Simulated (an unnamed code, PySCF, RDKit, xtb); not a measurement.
# SiBr2F2: which of the isomers drawn lies lowest?, part 2 of 2

A sample of isomers of SiBr2F2 is drawn. Aim: find which of them has the lowest free energy at 298.15 K, then its properties. The sample is small against all isomers, and the most stable one of this formula need not be in it. One structure proposed beforehand is put among the starts (marked given), to see whether the search confirms or beats it.

xtb, the unnamed code and PySCF; isolated molecules. The steps go on from the part before.

## 13. Frequencies after a tight-binding relaxation (GFN2-xTB)

start.xyz

```xyz
5
c210a
Br    -1.341030    -0.500774    -1.569348
Br     0.579510     2.019891     0.176676
F      1.374245    -0.958177    -0.146929
F     -0.609454    -0.547357     1.441942
Si     0.046627    -0.087385     0.056258
```

On the command line:

```bash
$ xtb start.xyz --gfn 2 --ohess tight
```

Log, cut to the lines that bear on the results:

```text
* xtb version 6.7.1
[...]
          :  # basis functions                  38          :
[...]
          :  # electrons                        32          :
[...]
          :  Hamiltonian                  GFN2-xTB          :
[...]
          :  net charge                          0          :
          :  unpaired electrons                  0          :
[...]
   *** convergence criteria satisfied after 15 iterations ***
[...]
   *** GEOMETRY OPTIMIZATION CONVERGED AFTER 9 ITERATIONS ***
[...]
   *** convergence criteria satisfied after 3 iterations ***
[...]
         ::                     SUMMARY                     ::
         :::::::::::::::::::::::::::::::::::::::::::::::::::::
         :: total energy             -19.558192843596 Eh    ::
         :: gradient norm              0.000013397820 Eh/a0 ::
         :: HOMO-LUMO gap              6.628316396250 eV    ::
         ::.................................................::
         :: SCC energy               -19.610490298502 Eh    ::
         :: -> isotropic ES            0.044633867656 Eh    ::
         :: -> anisotropic ES          0.002709112641 Eh    ::
         :: -> anisotropic XC         -0.023142104637 Eh    ::
         :: -> dispersion             -0.004774887436 Eh    ::
         :: repulsion energy           0.052297454906 Eh    ::
         :: add. restraining           0.000000000000 Eh    ::
         :: total charge               0.000000000000 e     ::
         :::::::::::::::::::::::::::::::::::::::::::::::::::::
[...]
        16        2.0000           -0.4673838             -12.7182 (HOMO)
        17                         -0.2237976              -6.0898 (LUMO)
[...]
     #   Z          covCN         q      C6AA      α(0)
     1  35          0.852    -0.094   187.415    22.072
     2  35          0.852    -0.094   187.415    22.072
     3   9          0.707    -0.232    11.577     4.018
     4   9          0.707    -0.232    11.577     4.018
     5  14          3.071     0.652   155.311    26.975
[...]
          | TOTAL ENERGY              -19.558192843597 Eh   |
          | TOTAL ENTHALPY            -19.542521290099 Eh   |
          | TOTAL FREE ENERGY         -19.583001922047 Eh   |
          | GRADIENT NORM               0.000013370591 Eh/α |
[...]
```

## 14. Electronic excitations (TD-CAM-B3LYP/def2-SVPD)

An in-house driver calls PySCF's response routines at TD-CAM-B3LYP/def2-SVPD; it has no typed input.

Log:

```text
coarse grid: 31680 points
cycle   1  E = -5636.9618187855  dE = -1.547e+00  |g| = 7.438e-01  |ddm| = 3.128e+00
cycle   2  E = -5636.9118327214  dE =  4.999e-02  |g| = 9.667e-01  |ddm| = 2.076e+00
cycle   3  E = -5637.0703168164  dE = -1.585e-01  |g| = 6.491e-02  |ddm| = 9.047e-01
cycle   4  E = -5637.0710031346  dE = -6.863e-04  |g| = 1.891e-02  |ddm| = 1.099e-01
cycle   5  E = -5637.0710978255  dE = -9.469e-05  |g| = 6.624e-03  |ddm| = 3.830e-02
cycle   6  E = -5637.0711069418  dE = -9.116e-06  |g| = 1.040e-03  |ddm| = 9.349e-03
final grid: 61288 points
cycle   7  E = -5637.0710833124  dE = -1.901e-07  |g| = 7.889e-04  |ddm| = 2.534e-03
cycle   8  E = -5637.0710833329  dE = -2.043e-08  |g| = 6.902e-04  |ddm| = 1.646e-03
cycle   9  E = -5637.0710833886  dE = -5.569e-08  |g| = 4.805e-05  |ddm| = 7.700e-04
cycle  10  E = -5637.0710833892  dE = -5.884e-10  |g| = 2.255e-05  |ddm| = 7.447e-05
converged SCF energy = -5637.0710833892

Static polarisability (au): isotropic 63.697, principal 53.281 59.348 78.462

Singlet excitations
state   eV       nm        f      main configurations
  1   6.7773    182.9   0.04526   H->L 0.90
  2   6.9390    178.7   0.00000   H-1->L 0.90
  3   7.3434    168.8   0.02509   H-2->L 0.88
  4   7.5245    164.8   0.02334   H-3->L 0.85
  5   8.2590    150.1   0.00000   H->L+3 0.95
  6   8.4618    146.5   0.00897   H->L+1 0.73, H-1->L+3 0.17
  7   8.6175    143.9   0.00000   H-1->L+1 0.81
  8   8.6222    143.8   0.00493   H-1->L+3 0.55, H-4->L 0.22, H->L+1 0.14

Triplet excitations (Tamm-Dancoff, eV): 6.2388 6.4812 6.8014
```

The roots found:

```tsv
excited state	energy (eV)	strength
1	6.777	0.0453
2	6.939	0.0000
3	7.343	0.0251
4	7.524	0.0233
5	8.259	0.0000
6	8.462	0.0090
7	8.617	0.0000
8	8.622	0.0049
```

## 15. NMR shieldings (GIAO PBE0/pcSseg-1)

An in-house driver calls PySCF's response routines at GIAO PBE0/pcSseg-1; it has no typed input.

Log:

```text
coarse grid: 31680 points
cycle   1  E = -5636.1227747784  dE = -1.808e+00  |g| = 1.205e+00  |ddm| = 2.552e+00
cycle   2  E = -5636.0079250031  dE =  1.148e-01  |g| = 1.263e+00  |ddm| = 1.267e+00
cycle   3  E = -5636.2192423465  dE = -2.113e-01  |g| = 3.180e-01  |ddm| = 9.075e-01
cycle   4  E = -5636.2332044884  dE = -1.396e-02  |g| = 4.525e-02  |ddm| = 1.671e-01
cycle   5  E = -5636.2333590150  dE = -1.545e-04  |g| = 7.330e-03  |ddm| = 3.060e-02
cycle   6  E = -5636.2333721782  dE = -1.316e-05  |g| = 3.130e-03  |ddm| = 1.018e-02
cycle   7  E = -5636.2333745141  dE = -2.336e-06  |g| = 6.332e-04  |ddm| = 3.613e-03
final grid: 61288 points
cycle   8  E = -5636.2333367477  dE = -3.872e-08  |g| = 7.232e-04  |ddm| = 1.346e-03
cycle   9  E = -5636.2333367243  dE =  2.346e-08  |g| = 8.203e-04  |ddm| = 1.275e-03
cycle  10  E = -5636.2333368114  dE = -8.708e-08  |g| = 6.707e-05  |ddm| = 6.767e-04
cycle  11  E = -5636.2333368124  dE = -1.026e-09  |g| = 1.199e-05  |ddm| = 6.160e-05
cycle  12  E = -5636.2333368124  dE = -2.183e-11  |g| = 3.313e-06  |ddm| = 8.637e-06
converged SCF energy = -5636.2333368124

GIAO shielding tensors (ppm)
atom      isotropic    diamagn.    paramagn.     s11        s22        s33       span
  0 Br    2406.880    3124.885    -718.004   2121.379   2178.077   2921.185    799.806
  1 Br    2406.875    3124.901    -718.027   2121.373   2178.068   2921.183    799.810
  2 F      263.404     467.845    -204.441    213.859    224.864    351.489    137.630
  3 F      263.407     467.901    -204.494    213.862    224.866    351.493    137.632
  4 Si     364.764     874.490    -509.725    340.626    352.233    401.434     60.807
```

Isotropic shieldings, averaged over atoms that the bond graph makes equivalent (absolute, not shifts; non-relativistic, which misses 10 ppm and more beside bromine and heavier atoms):

```tsv
atoms	shielding (ppm)
Br1, Br2	2406.9
F3, F4	263.4
Si5	364.8
```

## 16. The cation at the same geometry (PBE0/def2-TZVPD)

input.yaml

```yaml
basis:
  gaussian:
    orbitals: def2-TZVPD
crystal:
  periodic: [false, false, false]
  atoms:
    - {symbol: Br, position_ang: [-1.341030, -0.500774, -1.569348]}
    - {symbol: Br, position_ang: [0.579510, 2.019891, 0.176676]}
    - {symbol: F, position_ang: [1.374245, -0.958177, -0.146929]}
    - {symbol: F, position_ang: [-0.609454, -0.547357, 1.441942]}
    - {symbol: Si, position_ang: [0.046627, -0.087385, 0.056258]}
total_charge: 1
magnetization:
  spin_polarized: true
  initial_magnetization: 1
hamiltonian:
  xc: pbe0
```

On the command line:

```bash
$ dft run input.yaml --threads 2 --pin off --max-ram 5220MiB --events-out events.jsonl --progress --plain --runs-dir runs
```

Log:

```text
Warning: RAYON_NUM_THREADS=2 ignored (pool sized by the plan → 2); use --threads N
[... 2 set-up lines as earlier in the session ...]
  parameter a = 0.25
  parameter kappa = 0.804
  parameter beta = 0.06672455060314922
  exchange = (1 - a)*pbe_x(kappa = kappa, mu = beta*pi^2/3) + a*exact_x
  correlation = pbe_c(beta = beta)
1634 factors; their error is unknown
mean field evaluation 1: about -153367.5206 eV, gradient 5.5e1 eV
mean field evaluation 2: about -153320.9387 eV, gradient 1.2e2 eV
mean field evaluation 4: about -153376.5784 eV, gradient 3.9e0 eV
mean field evaluation 8: about -153376.6279 eV, gradient 1.4e-1 eV
mean field evaluation 16: about -153377.2740 eV, gradient 1.4e-3 eV
mean field evaluation 32: about -153377.2740 eV, gradient 1.9e-5 eV
mean field -153377.27401825 eV, -5636.5108573204 hartree, gradient 7.0e-6 eV, S^2 0.757351; 4 other end points of the search recorded, 0 dependent functions left out
reference -153377.27405825 eV, -5636.5108587904 hartree; 51, 50 occupied and 186, 187 virtual orbitals, 1634 factors
Total energy: -153377.27405825 eV, -5636.5108587904 hartree
```

Run time: 68 s. Hardware: 2 threads of Arm Neoverse V1, shared host; peak memory 1.9 GiB.

Difference from the parent: 11.25 eV.

## 17. The anion at the same geometry (PBE0/def2-TZVPD)

input.yaml

```yaml
crystal:
  periodic: [false, false, false]
  atoms:
    - {symbol: Br, position_ang: [-1.341030, -0.500774, -1.569348]}
    - {symbol: Br, position_ang: [0.579510, 2.019891, 0.176676]}
    - {symbol: F, position_ang: [1.374245, -0.958177, -0.146929]}
    - {symbol: F, position_ang: [-0.609454, -0.547357, 1.441942]}
    - {symbol: Si, position_ang: [0.046627, -0.087385, 0.056258]}
basis:
  gaussian: {orbitals: def2-TZVPD}
scf: {lower_state_search: "off"}
hamiltonian: {xc: {name: PBE0}}
magnetization: {spin_polarized: true, initial_magnetization: 1}
total_charge: -1
```

On the command line:

```bash
$ dft run input.yaml --threads 2 --pin off --max-ram 5220MiB --events-out events.jsonl --progress --plain --runs-dir runs
```

Log, cut to the lines that bear on the results:

```text
Warning: RAYON_NUM_THREADS=2 ignored (pool sized by the plan → 2); use --threads N
[... 2 set-up lines as earlier in the session ...]
[...]
1634 factors; their error is unknown
[...]
mean field -153388.29481314 eV, -5636.9158640624 hartree, gradient 4.0e-6 eV, S^2 0.750940; 0 other end points of the search recorded, 0 dependent functions left out
reference -153388.29484199 eV, -5636.9158651225 hartree; 52, 51 occupied and 185, 186 virtual orbitals, 1634 factors
Total energy: -153388.29484199 eV, -5636.9158651225 hartree
Checks for a lower state left out: stability, starts, cluster_reference, orbital_swaps, neighbouring_geometries, increment
```

It took 14 s on 2 threads of Arm Neoverse V1, shared host; peak memory 1.1 GiB.

Parent less the species with the added electron: -0.23 eV. The extra electron isn't bound at this geometry, so the number measures the basis, not the molecule.

## 18. The triplet at the same geometry (PBE0/def2-TZVPD)

input.yaml

```yaml
basis:
  gaussian: {orbitals: def2-TZVPD}
crystal:
  periodic: [false, false, false]
  atoms:
    - symbol: Br
      position_ang: [-1.341030, -0.500774, -1.569348]
    - symbol: Br
      position_ang: [0.579510, 2.019891, 0.176676]
    - symbol: F
      position_ang: [1.374245, -0.958177, -0.146929]
    - symbol: F
      position_ang: [-0.609454, -0.547357, 1.441942]
    - symbol: Si
      position_ang: [0.046627, -0.087385, 0.056258]
magnetization: {spin_polarized: true, initial_magnetization: 2}
hamiltonian: {xc: {name: PBE0}}
```

On the command line:

```bash
$ dft run input.yaml --threads 2 --pin off --max-ram 5220MiB --events-out events.jsonl --progress --plain --runs-dir runs
```

Log, cut to the lines that bear on the results:

```text
Warning: RAYON_NUM_THREADS=2 ignored (pool sized by the plan → 2); use --threads N
[... 7 set-up lines as earlier in the session ...]
1634 factors; their error is unknown
mean field evaluation 1: about -153377.8243 eV, gradient 3.4e1 eV
mean field evaluation 2: about -153354.4789 eV, gradient 8.3e1 eV
mean field evaluation 4: about -153381.5148 eV, gradient 3.1e0 eV
mean field evaluation 8: about -153381.5642 eV, gradient 2.1e-1 eV
mean field evaluation 16: about -153382.2132 eV, gradient 2.2e-3 eV
mean field evaluation 32: about -153382.2132 eV, gradient 2.3e-5 eV
mean field -153382.21324373 eV, -5636.6923705088 hartree, gradient 1.1e-5 eV, S^2 2.006640; 6 other end points of the search recorded, 0 dependent functions left out
reference -153382.21329432 eV, -5636.6923723682 hartree; 52, 50 occupied and 185, 187 virtual orbitals, 1634 factors
Total energy: -153382.21329432 eV, -5636.6923723682 hartree
```

Run time: 75 s. Hardware: 2 threads of Arm Neoverse V1, shared host; peak memory 1.9 GiB.

It lies 6.32 eV above the singlet.

## 19. Outcome

This closing draws on all 2 parts.

| quantity | value |
| --- | --- |
| lowest structure found | F[Si](F)(Br)Br, singlet, C2v |
| funnel | 2 starts, 1 minima at GFN2-xTB, 2 screening runs, 2 relaxed, 1 ranked |
| harmonic wavenumbers, lowest and highest (PBE0-D4/def2-SVP) | 114 and 990 cm⁻¹ |
| rotational constants, same geometry | 0.07592, 0.02877, 0.02471 cm⁻¹ |
| dipole moment (PBE0/def2-TZVPD) | 1.05 D |
| HOMO energy (PBE0/def2-TZVPD) | -9.14 eV |
| LUMO energy (PBE0/def2-TZVPD) | -1.07 eV |
| HOMO–LUMO gap (PBE0/def2-TZVPD) | 8.07 eV |
| lowest excitation (TD-CAM-B3LYP/def2-SVPD) | 6.78 eV (f = 0.045) |
| lowest triplet excitation, same level, Tamm-Dancoff | 6.24 eV |
| vertical ionisation energy | 11.25 eV |
| vertical electron affinity | -0.23 eV (unbound: the value depends on the basis) |
| vertical triplet less singlet | +6.32 eV |

What this shows: The search ends on `F[Si](F)(Br)Br`. The structure proposed beforehand is the winner. Lowest found is not proven lowest: the search is finite, and each finalist counts with one conformer. Only 1 drawn pattern was tried, so whole families of isomers are missing, and the result ranks this sample alone.
